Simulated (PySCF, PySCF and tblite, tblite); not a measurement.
# allyl butyrate (C₇H₁₂O₂): a path driven as rotation about a bond, and NMR exchange, part 2 of 3

PySCF and tblite. Atoms count from 0. Earlier steps stand in the parts before.

## (8) Shieldings, saddle of leg 1: PBE/pcSseg-1

What the job is given:

```
{"job": {"kind": "nmr", "xc": "PBE", "basis": "pcSseg-1", "pop": false}, "charge": 0, "multiplicity": 1}
C      3.645227     0.465593     0.495739
C      2.813874     0.971920    -0.392954
C      1.462126     0.412310    -0.712875
O      1.202096    -0.746838     0.061550
C     -0.088447    -1.219889     0.000791
O     -0.388050    -2.112717    -0.734281
C     -1.018160    -0.573707     1.000724
C     -2.470438    -0.571721     0.524639
C     -2.676882     0.393118    -0.636919
H      3.384109    -0.414095     1.057399
H      4.608264     0.905605     0.686819
H      3.061415     1.852553    -0.970362
H      0.695912     1.181377    -0.520588
H      1.414621     0.157390    -1.783637
H     -0.673343     0.436712     1.228358
H     -0.925608    -1.164784     1.916953
H     -2.735279    -1.581690     0.208870
H     -3.120111    -0.289851     1.355249
H     -2.060547     0.102214    -1.484648
H     -2.414247     1.409178    -0.346615
H     -3.716533     0.387323    -0.954212
```

What it wrote:

```text
coarse grid: 17216 points
cycle   1  E = -423.4557804976  dE =  1.008e+00  |g| = 1.117e+00  |ddm| = 4.025e+00
cycle   2  E = -422.4912752500  dE =  9.645e-01  |g| = 2.418e+00  |ddm| = 3.013e+00
cycle   3  E = -423.6472434061  dE = -1.156e+00  |g| = 5.529e-01  |ddm| = 2.422e+00
cycle   4  E = -423.7097912160  dE = -6.255e-02  |g| = 1.419e-01  |ddm| = 5.084e-01
cycle   5  E = -423.7119473108  dE = -2.156e-03  |g| = 8.365e-02  |ddm| = 1.469e-01
cycle   6  E = -423.7132899507  dE = -1.343e-03  |g| = 1.716e-02  |ddm| = 6.997e-02
cycle   7  E = -423.7133406853  dE = -5.073e-05  |g| = 7.683e-03  |ddm| = 1.714e-02
cycle   8  E = -423.7133549387  dE = -1.425e-05  |g| = 2.420e-03  |ddm| = 7.264e-03
cycle   9  E = -423.7133563316  dE = -1.393e-06  |g| = 6.515e-04  |ddm| = 2.487e-03
final grid: 165336 points
cycle  10  E = -423.8160763557  dE = -1.514e-05  |g| = 2.418e-02  |ddm| = 4.717e-02
cycle  11  E = -423.8156344900  dE =  4.419e-04  |g| = 5.322e-02  |ddm| = 5.124e-02
cycle  12  E = -423.8161753999  dE = -5.409e-04  |g| = 1.038e-02  |ddm| = 3.895e-02
cycle  13  E = -423.8161963772  dE = -2.098e-05  |g| = 1.614e-03  |ddm| = 7.400e-03
cycle  14  E = -423.8161968540  dE = -4.768e-07  |g| = 3.988e-04  |ddm| = 1.697e-03
cycle  15  E = -423.8161968860  dE = -3.201e-08  |g| = 1.345e-04  |ddm| = 4.207e-04
cycle  16  E = -423.8161968899  dE = -3.886e-09  |g| = 5.299e-05  |ddm| = 1.378e-04
cycle  17  E = -423.8161968905  dE = -6.787e-10  |g| = 1.606e-05  |ddm| = 5.101e-05
converged SCF energy = -423.8161968905

GIAO shielding tensors (ppm)
atom      isotropic    diamagn.    paramagn.     s11        s22        s33       span
  0 C       65.394     251.894    -186.500    -45.280     65.684    175.777    221.057
  1 C       42.936     257.504    -214.568    -70.566     54.450    144.923    215.488
  2 C      108.553     249.593    -141.040     83.840     97.821    143.999     60.160
  3 O      147.550     405.939    -258.388     44.656    132.143    265.851    221.195
  4 C       -3.900     252.013    -255.914   -105.722     40.462     53.558    159.280
  5 O     -183.780     402.590    -586.371   -513.953   -334.238    296.850    810.803
  6 C      142.108     254.603    -112.495    122.615    138.153    165.555     42.940
  7 C      158.592     248.065     -89.473    153.695    154.777    167.304     13.609
  8 C      165.842     248.679     -82.838    150.046    164.406    183.073     33.027
  9 H       25.795      32.800      -7.005     22.780     24.327     30.278      7.498
 10 H       26.109      26.179      -0.071     23.495     25.733     29.098      5.603
 11 H       25.461      29.337      -3.876     24.294     24.802     27.288      2.994
 12 H       26.928      34.716      -7.788     22.641     28.487     29.656      7.015
 13 H       26.917      31.575      -4.658     22.896     26.281     31.573      8.676
 14 H       29.368      35.368      -6.000     25.845     29.863     32.396      6.551
 15 H       28.866      31.007      -2.141     24.494     28.086     34.019      9.525
 16 H       29.485      30.410      -0.925     25.783     27.703     34.969      9.186
 17 H       30.156      29.078       1.078     25.266     28.676     36.525     11.259
 18 H       30.688      32.380      -1.692     26.872     30.601     34.592      7.720
 19 H       31.018      31.504      -0.487     27.404     29.216     36.433      9.029
 20 H       30.444      27.683       2.761     25.833     27.682     37.818     11.986
```

It took 68 s on 1 thread of Arm Neoverse V1, shared host; peak memory 0.75 GiB.

In short: HOMO -6.33 eV, LUMO -1.51 eV; dipole 2.84 D.

Orbitals, density, ELF and potential are computed afterwards from the orbital file.

Frontier orbitals at PBE/pcSseg-1, with the share of their density that lies nearest to each atom:

```csv
orbital,energy (eV),lies on
HOMO,-6.33,O5 36 %; O3 28 %; C0 9 %
LUMO,-1.51,C4 44 %; O5 29 %; H15 7 %
```

ELF in a plane through or near 10 of the atoms.

Ten even steps from '0' (0.00) to '9' (1.00):
```
0000000000000000000000000000
0000000000000000000000000000
0000000000000000000000000000
0000000000000000000000000000
0000002750000000000000000000
0000019992015200022289500000
0000019993069800155699900000
0000003975499910262499900000
0000101567789600152488400000
0004874837754001059720000000
0008996571033025672330000000
0008996260066043382551000000
0003756991175031275641000000
0000005992031039931110000000
0000003991000059950000000000
0000000110000049940000000000
0000000000000006610000000000
0000000000000000000000000000
0000000000000000000000000000
0000000000000000000000000000
```
The map spans 14.6 Å across and 9.4 Å up, centred on the molecule. Atoms in the plane (x, y in Å): C0 (-3.7, -0.4), C1 (-2.9, 0.6), C6 (1.1, -1.0), C7 (2.5, -0.5), C8 (2.6, 1.0), H9 (-3.3, -1.4), H11 (-3.3, 1.6), H12 (-0.9, 1.1), H15 (1.1, -2.1), H20 (3.6, 1.4).

log10 of the density (e/Å³) in the same plane.

Ten even steps from '0' (-4.0) to '9' (1.4):
```
0000000000000000000000000000
0000000000000000000000000000
0000000100000000011100000000
0000011221111001122221000000
0000023443222212333333200000
0000134554444333455554310000
0000245775556543567665420000
0001345777677644578876420000
0012456797777544578765420000
0013566787776555567764310000
0024677976566566778764310000
0024677875566567878764310000
0013566775566568877764310000
0002345664444567765543200000
0001234553333457754432100000
0000012332112345543211000000
0000001111000234332100000000
0000000000000112210000000000
0000000000000000000000000000
0000000000000000000000000000
```
The map spans 14.6 Å across and 9.4 Å up, centred on the molecule. Atoms in the plane (x, y in Å): C0 (-3.7, -0.4), C1 (-2.9, 0.6), C6 (1.1, -1.0), C7 (2.5, -0.5), C8 (2.6, 1.0), H9 (-3.3, -1.4), H11 (-3.3, 1.6), H12 (-0.9, 1.1), H15 (1.1, -2.1), H20 (3.6, 1.4).

On the surface of density 0.002 e/bohr³ the electrostatic potential runs from -1.53 V near O5 to 1.00 V near H12.

## (9) Shieldings, end: PBE/pcSseg-1

What the job is given:

```
{"job": {"kind": "nmr", "xc": "PBE", "basis": "pcSseg-1", "pop": false}, "charge": 0, "multiplicity": 1}
C      3.894375    -0.106427    -0.258557
C      3.121173     0.900954     0.094511
C      1.629221     0.822950     0.248432
O      1.177726    -0.479744    -0.062947
C     -0.106063    -0.858725     0.058167
O     -0.391949    -1.991009    -0.218672
C     -1.102056     0.170213     0.556770
C     -2.534907    -0.360587     0.522596
C     -3.070108    -0.459660    -0.900321
H      3.481527    -1.078034    -0.465556
H      4.960118     0.006547    -0.352630
H      3.523320     1.882731     0.305599
H      1.362256     1.089041     1.281716
H      1.161849     1.560612    -0.420932
H     -1.024600     1.074105    -0.053075
H     -0.824364     0.433039     1.582196
H     -2.553678    -1.349206     0.982860
H     -3.172202     0.304532     1.109430
H     -2.455792    -1.140864    -1.482218
H     -3.067882     0.516143    -1.383213
H     -4.089560    -0.836737    -0.893907
```

What it wrote:

```text
coarse grid: 17216 points
cycle   1  E = -423.4613488268  dE =  1.032e+00  |g| = 1.121e+00  |ddm| = 4.043e+00
cycle   2  E = -422.2644624078  dE =  1.197e+00  |g| = 2.593e+00  |ddm| = 3.881e+00
cycle   3  E = -423.6264380003  dE = -1.362e+00  |g| = 6.696e-01  |ddm| = 3.443e+00
cycle   4  E = -423.7172387024  dE = -9.080e-02  |g| = 1.776e-01  |ddm| = 6.013e-01
cycle   5  E = -423.7202747310  dE = -3.036e-03  |g| = 1.116e-01  |ddm| = 1.792e-01
cycle   6  E = -423.7227652014  dE = -2.490e-03  |g| = 1.903e-02  |ddm| = 8.759e-02
cycle   7  E = -423.7228348176  dE = -6.962e-05  |g| = 7.381e-03  |ddm| = 1.928e-02
cycle   8  E = -423.7228462409  dE = -1.142e-05  |g| = 3.191e-03  |ddm| = 7.595e-03
cycle   9  E = -423.7228487452  dE = -2.504e-06  |g| = 8.482e-04  |ddm| = 3.233e-03
final grid: 165336 points
cycle  10  E = -423.8257472641  dE = -3.957e-05  |g| = 2.397e-02  |ddm| = 5.683e-02
cycle  11  E = -423.8253910970  dE =  3.562e-04  |g| = 4.870e-02  |ddm| = 5.036e-02
cycle  12  E = -423.8258505076  dE = -4.594e-04  |g| = 9.183e-03  |ddm| = 3.773e-02
cycle  13  E = -423.8258673324  dE = -1.682e-05  |g| = 1.887e-03  |ddm| = 7.286e-03
cycle  14  E = -423.8258679679  dE = -6.356e-07  |g| = 4.770e-04  |ddm| = 1.691e-03
cycle  15  E = -423.8258680128  dE = -4.490e-08  |g| = 1.423e-04  |ddm| = 4.667e-04
cycle  16  E = -423.8258680167  dE = -3.901e-09  |g| = 6.569e-05  |ddm| = 1.539e-04
cycle  17  E = -423.8258680178  dE = -1.049e-09  |g| = 2.060e-05  |ddm| = 6.328e-05
cycle  18  E = -423.8258680179  dE = -1.004e-10  |g| = 3.543e-06  |ddm| = 1.824e-05
converged SCF energy = -423.8258680179

GIAO shielding tensors (ppm)
atom      isotropic    diamagn.    paramagn.     s11        s22        s33       span
  0 C       62.933     251.663    -188.731    -47.898     61.483    175.213    223.110
  1 C       45.286     256.773    -211.486    -67.218     58.584    144.493    211.710
  2 C      110.269     250.150    -139.881     92.598     97.036    141.174     48.576
  3 O      110.746     402.921    -292.175   -103.495    205.669    230.065    333.560
  4 C       10.358     251.397    -241.040    -80.141     52.659     58.555    138.696
  5 O     -112.090     402.442    -514.532   -413.189   -208.624    285.542    698.731
  6 C      146.112     257.985    -111.873    134.679    139.429    164.228     29.549
  7 C      159.620     246.200     -86.581    153.296    158.879    166.684     13.388
  8 C      166.555     246.858     -80.304    149.554    165.671    184.440     34.886
  9 H       25.446      32.895      -7.449     22.870     23.523     29.946      7.076
 10 H       26.001      25.472       0.529     23.489     25.591     28.924      5.434
 11 H       25.604      28.464      -2.860     24.143     25.074     27.594      3.451
 12 H       26.899      33.281      -6.381     22.461     28.025     30.213      7.752
 13 H       26.824      33.834      -7.010     22.330     27.919     30.223      7.892
 14 H       29.673      36.090      -6.416     25.008     30.627     33.385      8.376
 15 H       29.096      34.253      -5.158     23.826     29.541     33.919     10.093
 16 H       29.527      30.756      -1.230     26.016     27.850     34.714      8.697
 17 H       30.151      29.195       0.956     24.911     29.030     36.513     11.602
 18 H       30.030      30.857      -0.827     25.153     30.589     34.348      9.195
 19 H       31.181      30.082       1.099     27.255     29.290     36.997      9.742
 20 H       30.508      26.573       3.935     26.127     27.573     37.824     11.697
```

Run time: 58 s. Hardware: 1 thread of Arm Neoverse V1, shared host; peak memory 0.75 GiB.

This run: HOMO -6.22 eV, LUMO -0.86 eV; dipole 3.94 D.

## (10) Kinetics and line shapes

What the job is given:

```
{"job": {"smiles": "C=CCOC(=O)CCC", "charge": 0, "mult": 1, "motion": "rotation", "what": "ester", "atoms": [4, 3], "drives": [{"terms": [["t", [5, 4, 3, 2], 0.5], ["t", [6, 4, 3, 2], 0.5]], "by": 180, "n": 12}], "study": "path", "level": {"kind": "nmr", "xc": "PBE", "basis": "pcSseg-1"}, "fields": [100, 500, 900], "first": 0, "seed": 860, "kind": "path"}, "charge": 0, "multiplicity": 1}
C      3.298023     0.016653     0.709896
C      3.061025     0.549584    -0.472507
C      1.724949     1.035763    -0.950246
O      0.680929     0.834044    -0.004594
C      0.012009    -0.324764    -0.069676
O      0.210221    -1.169758    -0.901234
C     -1.016783    -0.412111     1.035286
C     -2.354401    -0.928936     0.503232
C     -3.014542     0.080686    -0.427249
H      2.519224    -0.104599     1.444338
H      4.279679    -0.321481     0.991414
H      3.848588     0.668773    -1.203674
H      1.759236     2.114675    -1.133470
H      1.466638     0.519887    -1.884434
H     -1.125878     0.570327     1.495191
H     -0.626997    -1.107439     1.782984
H     -2.176550    -1.860690    -0.036110
H     -3.016086    -1.139997     1.345332
H     -2.381323     0.269510    -1.291026
H     -3.185972     1.023731     0.088091
H     -3.970908    -0.296913    -0.780686
```

What it wrote:

```text
stationary points (kcal/mol above the start)
  n  kind          group   xTB      DFT    lowest mode
  0  minimum      C1       0.00     0.00      16.9
  1  saddle       C1      14.76    12.56    -118.6
  2  minimum      C1       7.52     6.59      36.9

GFN2-xTB energies: T/K, barrier G, reaction G (kcal/mol), k forward, k back (1/s)
 150.00    14.15     7.51   7.57e-09        658
 200.00    14.20     7.54    0.00125   2.17e+05
 250.00    14.26     7.56       1.76   7.11e+06
 298.15    14.33     7.56        195   6.83e+07
 350.00    14.40     7.56   7.43e+03   3.91e+08
 400.00    14.48     7.55   1.03e+05   1.38e+09
 500.00    14.64     7.52   4.17e+06   8.06e+09

PBE/pcSseg-1 + D3(BJ) energies: T/K, barrier G, reaction G (kcal/mol), k forward, k back (1/s)
 150.00    11.95     6.58    1.2e-05   4.58e+04
 200.00    12.01     6.61      0.314   5.22e+06
 250.00    12.07     6.63        146   9.07e+07
 298.15    12.13     6.63   7.95e+03   5.78e+08
 350.00    12.21     6.63   1.75e+05   2.41e+09
 400.00    12.28     6.62   1.63e+06   6.76e+09
 500.00    12.44     6.59    3.8e+07   2.88e+10
```

Barriers by level (kcal/mol; entropies in cal/(mol K)). Zero-point and thermal terms come from xTB in every row. ΔG‡ leaves symmetry out; the rate counts one path; effective ΔG‡, where given, is the barrier that would give that rate by Eyring's equation alone:

```csv
level,ΔE‡,with zero-point,ΔH‡,ΔS‡,ΔG‡ (298 K),ΔE of reaction,k at 298 K (1/s),effective ΔG‡
GFN2-xTB,14.76,14.02,13.66,-2.2,14.33,7.52,2e+02,14.33
PBE/pcSseg-1 + D3(BJ),12.56,11.82,11.47,-2.2,12.13,6.59,8e+03,12.13
```

Sites that the driver pairs across this motion, and where their lines would merge (no couplings; faster rotations or exchange between molecules can average them sooner):

```csv
nucleus,sites: shielding (ppm),proton frequency (MHz),spread (Hz),coalescence (K),lines at 298 K
¹⁷O,O5: -77.3; O5 (end): -112.1,900,4245,not given,–
¹³C,C6: 141.5; C6 (end): 146.1,900,1036,not given,–
¹H,H13: 25.78; H13 (end): 26.82,900,937,not given,–
¹³C,C1: 41.2; C1 (end): 45.3,900,917,not given,–
¹³C,C0: 66.9; C0 (end): 62.9,900,903,not given,–
¹³C,C4: 6.6; C4 (end): 10.4,900,848,not given,–
¹³C,C2: 114.0; C2 (end): 110.3,900,846,not given,–
¹H,H9: 26.25; H9 (end): 25.45,900,728,not given,–
```

A dash: the driver gave no coalescence for this row (it judged the minor form too scarce).

Rows that set an atom against itself at the end compare its shielding in the two forms.

Lines of quadrupolar nuclei are broad, so their coalescence could hardly be seen.

## (11) Shieldings, start: PBE0/cc-pVDZ

What the job is given:

```
{"job": {"kind": "nmr", "xc": "PBE0", "basis": "cc-pVDZ", "pop": false}, "charge": 0, "multiplicity": 1}
C      3.298023     0.016653     0.709896
C      3.061025     0.549584    -0.472507
C      1.724949     1.035763    -0.950246
O      0.680929     0.834044    -0.004594
C      0.012009    -0.324764    -0.069676
O      0.210221    -1.169758    -0.901234
C     -1.016783    -0.412111     1.035286
C     -2.354401    -0.928936     0.503232
C     -3.014542     0.080686    -0.427249
H      2.519224    -0.104599     1.444338
H      4.279679    -0.321481     0.991414
H      3.848588     0.668773    -1.203674
H      1.759236     2.114675    -1.133470
H      1.466638     0.519887    -1.884434
H     -1.125878     0.570327     1.495191
H     -0.626997    -1.107439     1.782984
H     -2.176550    -1.860690    -0.036110
H     -3.016086    -1.139997     1.345332
H     -2.381323     0.269510    -1.291026
H     -3.185972     1.023731     0.088091
H     -3.970908    -0.296913    -0.780686
```

What it wrote:

```text
coarse grid: 17216 points
cycle   1  E = -423.7586263649  dE =  1.278e+00  |g| = 9.049e-01  |ddm| = 8.289e+00
cycle   2  E = -423.4471436852  dE =  3.115e-01  |g| = 1.567e+00  |ddm| = 3.083e+00
cycle   3  E = -423.9106743549  dE = -4.635e-01  |g| = 2.861e-01  |ddm| = 1.979e+00
cycle   4  E = -423.9266913713  dE = -1.602e-02  |g| = 7.703e-02  |ddm| = 4.225e-01
cycle   5  E = -423.9276071171  dE = -9.157e-04  |g| = 2.771e-02  |ddm| = 1.086e-01
cycle   6  E = -423.9277790016  dE = -1.719e-04  |g| = 4.936e-03  |ddm| = 4.584e-02
cycle   7  E = -423.9277839474  dE = -4.946e-06  |g| = 1.725e-03  |ddm| = 8.248e-03
final grid: 165336 points
cycle   8  E = -423.9386720634  dE = -2.924e-05  |g| = 1.315e-02  |ddm| = 7.299e-02
cycle   9  E = -423.9386292245  dE =  4.284e-05  |g| = 1.971e-02  |ddm| = 4.534e-02
cycle  10  E = -423.9387097023  dE = -8.048e-05  |g| = 2.885e-03  |ddm| = 2.646e-02
cycle  11  E = -423.9387113613  dE = -1.659e-06  |g| = 5.142e-04  |ddm| = 3.903e-03
cycle  12  E = -423.9387114082  dE = -4.685e-08  |g| = 1.587e-04  |ddm| = 7.925e-04
cycle  13  E = -423.9387114132  dE = -4.965e-09  |g| = 3.795e-05  |ddm| = 2.314e-04
cycle  14  E = -423.9387114135  dE = -3.047e-10  |g| = 1.652e-05  |ddm| = 7.410e-05
converged SCF energy = -423.9387114135

GIAO shielding tensors (ppm)
atom      isotropic    diamagn.    paramagn.     s11        s22        s33       span
  0 C       87.464     255.696    -168.232    -19.529     91.503    190.417    209.947
  1 C       64.460     253.850    -189.390    -43.948     74.401    162.928    206.876
  2 C      136.068     248.033    -111.965    105.272    134.333    168.599     63.327
  3 O      148.674     399.245    -250.571    -17.524    223.177    240.368    257.892
  4 C       29.509     260.189    -230.680    -65.415     62.399     91.543    156.958
  5 O      -44.605     405.840    -450.445   -307.508   -181.835    355.528    663.036
  6 C      159.970     252.609     -92.639    144.079    159.197    176.634     32.556
  7 C      175.333     245.384     -70.051    170.434    172.154    183.409     12.975
  8 C      183.315     245.928     -62.613    170.531    181.055    198.359     27.827
  9 H       26.369      36.804     -10.435     23.452     24.833     30.823      7.371
 10 H       26.480      26.235       0.244     24.166     25.725     29.548      5.382
 11 H       25.745      27.341      -1.596     24.400     25.384     27.450      3.050
 12 H       27.527      30.423      -2.896     22.556     27.400     32.626     10.071
 13 H       26.122      33.010      -6.888     22.028     26.483     29.856      7.829
 14 H       29.596      35.009      -5.413     25.884     30.087     32.818      6.933
 15 H       29.209      32.677      -3.468     25.014     28.395     34.219      9.205
 16 H       29.681      31.604      -1.922     25.758     28.262     35.025      9.267
 17 H       30.265      28.352       1.912     25.391     28.699     36.705     11.315
 18 H       30.893      32.986      -2.093     26.376     31.228     35.075      8.699
 19 H       31.080      30.551       0.529     27.321     29.079     36.841      9.520
 20 H       30.708      27.029       3.680     26.243     27.833     38.049     11.807
```

It took 33 s on 1 thread of Arm Neoverse V1, shared host; peak memory 0.89 GiB.

Key values: HOMO -7.52 eV, LUMO 0.53 eV; dipole 1.49 D.

## (12) Single-point energy, saddle of leg 1: PBE0/cc-pVDZ

What the job is given:

```
{"job": {"kind": "sp", "xc": "PBE0", "basis": "cc-pVDZ", "pop": false}, "charge": 0, "multiplicity": 1}
C      3.645227     0.465593     0.495739
C      2.813874     0.971920    -0.392954
C      1.462126     0.412310    -0.712875
O      1.202096    -0.746838     0.061550
C     -0.088447    -1.219889     0.000791
O     -0.388050    -2.112717    -0.734281
C     -1.018160    -0.573707     1.000724
C     -2.470438    -0.571721     0.524639
C     -2.676882     0.393118    -0.636919
H      3.384109    -0.414095     1.057399
H      4.608264     0.905605     0.686819
H      3.061415     1.852553    -0.970362
H      0.695912     1.181377    -0.520588
H      1.414621     0.157390    -1.783637
H     -0.673343     0.436712     1.228358
H     -0.925608    -1.164784     1.916953
H     -2.735279    -1.581690     0.208870
H     -3.120111    -0.289851     1.355249
H     -2.060547     0.102214    -1.484648
H     -2.414247     1.409178    -0.346615
H     -3.716533     0.387323    -0.954212
```

What it wrote:

```text
coarse grid: 17216 points
cycle   1  E = -423.7224839967  dE =  1.273e+00  |g| = 9.449e-01  |ddm| = 8.268e+00
cycle   2  E = -423.3485381296  dE =  3.739e-01  |g| = 1.687e+00  |ddm| = 3.288e+00
cycle   3  E = -423.8936660856  dE = -5.451e-01  |g| = 2.594e-01  |ddm| = 2.134e+00
cycle   4  E = -423.9071475179  dE = -1.348e-02  |g| = 7.877e-02  |ddm| = 4.230e-01
cycle   5  E = -423.9081155096  dE = -9.680e-04  |g| = 2.791e-02  |ddm| = 1.097e-01
cycle   6  E = -423.9082855346  dE = -1.700e-04  |g| = 5.555e-03  |ddm| = 4.536e-02
cycle   7  E = -423.9082913860  dE = -5.851e-06  |g| = 2.119e-03  |ddm| = 9.001e-03
final grid: 165336 points
cycle   8  E = -423.9193052980  dE = -2.681e-05  |g| = 1.410e-02  |ddm| = 7.502e-02
cycle   9  E = -423.9192394541  dE =  6.584e-05  |g| = 2.294e-02  |ddm| = 4.897e-02
cycle  10  E = -423.9193478832  dE = -1.084e-04  |g| = 3.236e-03  |ddm| = 2.974e-02
cycle  11  E = -423.9193500312  dE = -2.148e-06  |g| = 4.837e-04  |ddm| = 4.454e-03
cycle  12  E = -423.9193500739  dE = -4.272e-08  |g| = 1.534e-04  |ddm| = 8.042e-04
cycle  13  E = -423.9193500786  dE = -4.714e-09  |g| = 4.378e-05  |ddm| = 2.425e-04
cycle  14  E = -423.9193500790  dE = -4.303e-10  |g| = 1.596e-05  |ddm| = 8.233e-05
converged SCF energy = -423.9193500790
```

Run time: 16 s. Hardware: 1 thread of Arm Neoverse V1, shared host; peak memory 0.69 GiB.

This run: HOMO -7.49 eV, LUMO -0.09 eV; dipole 2.77 D.

[end of part 2 of 3]
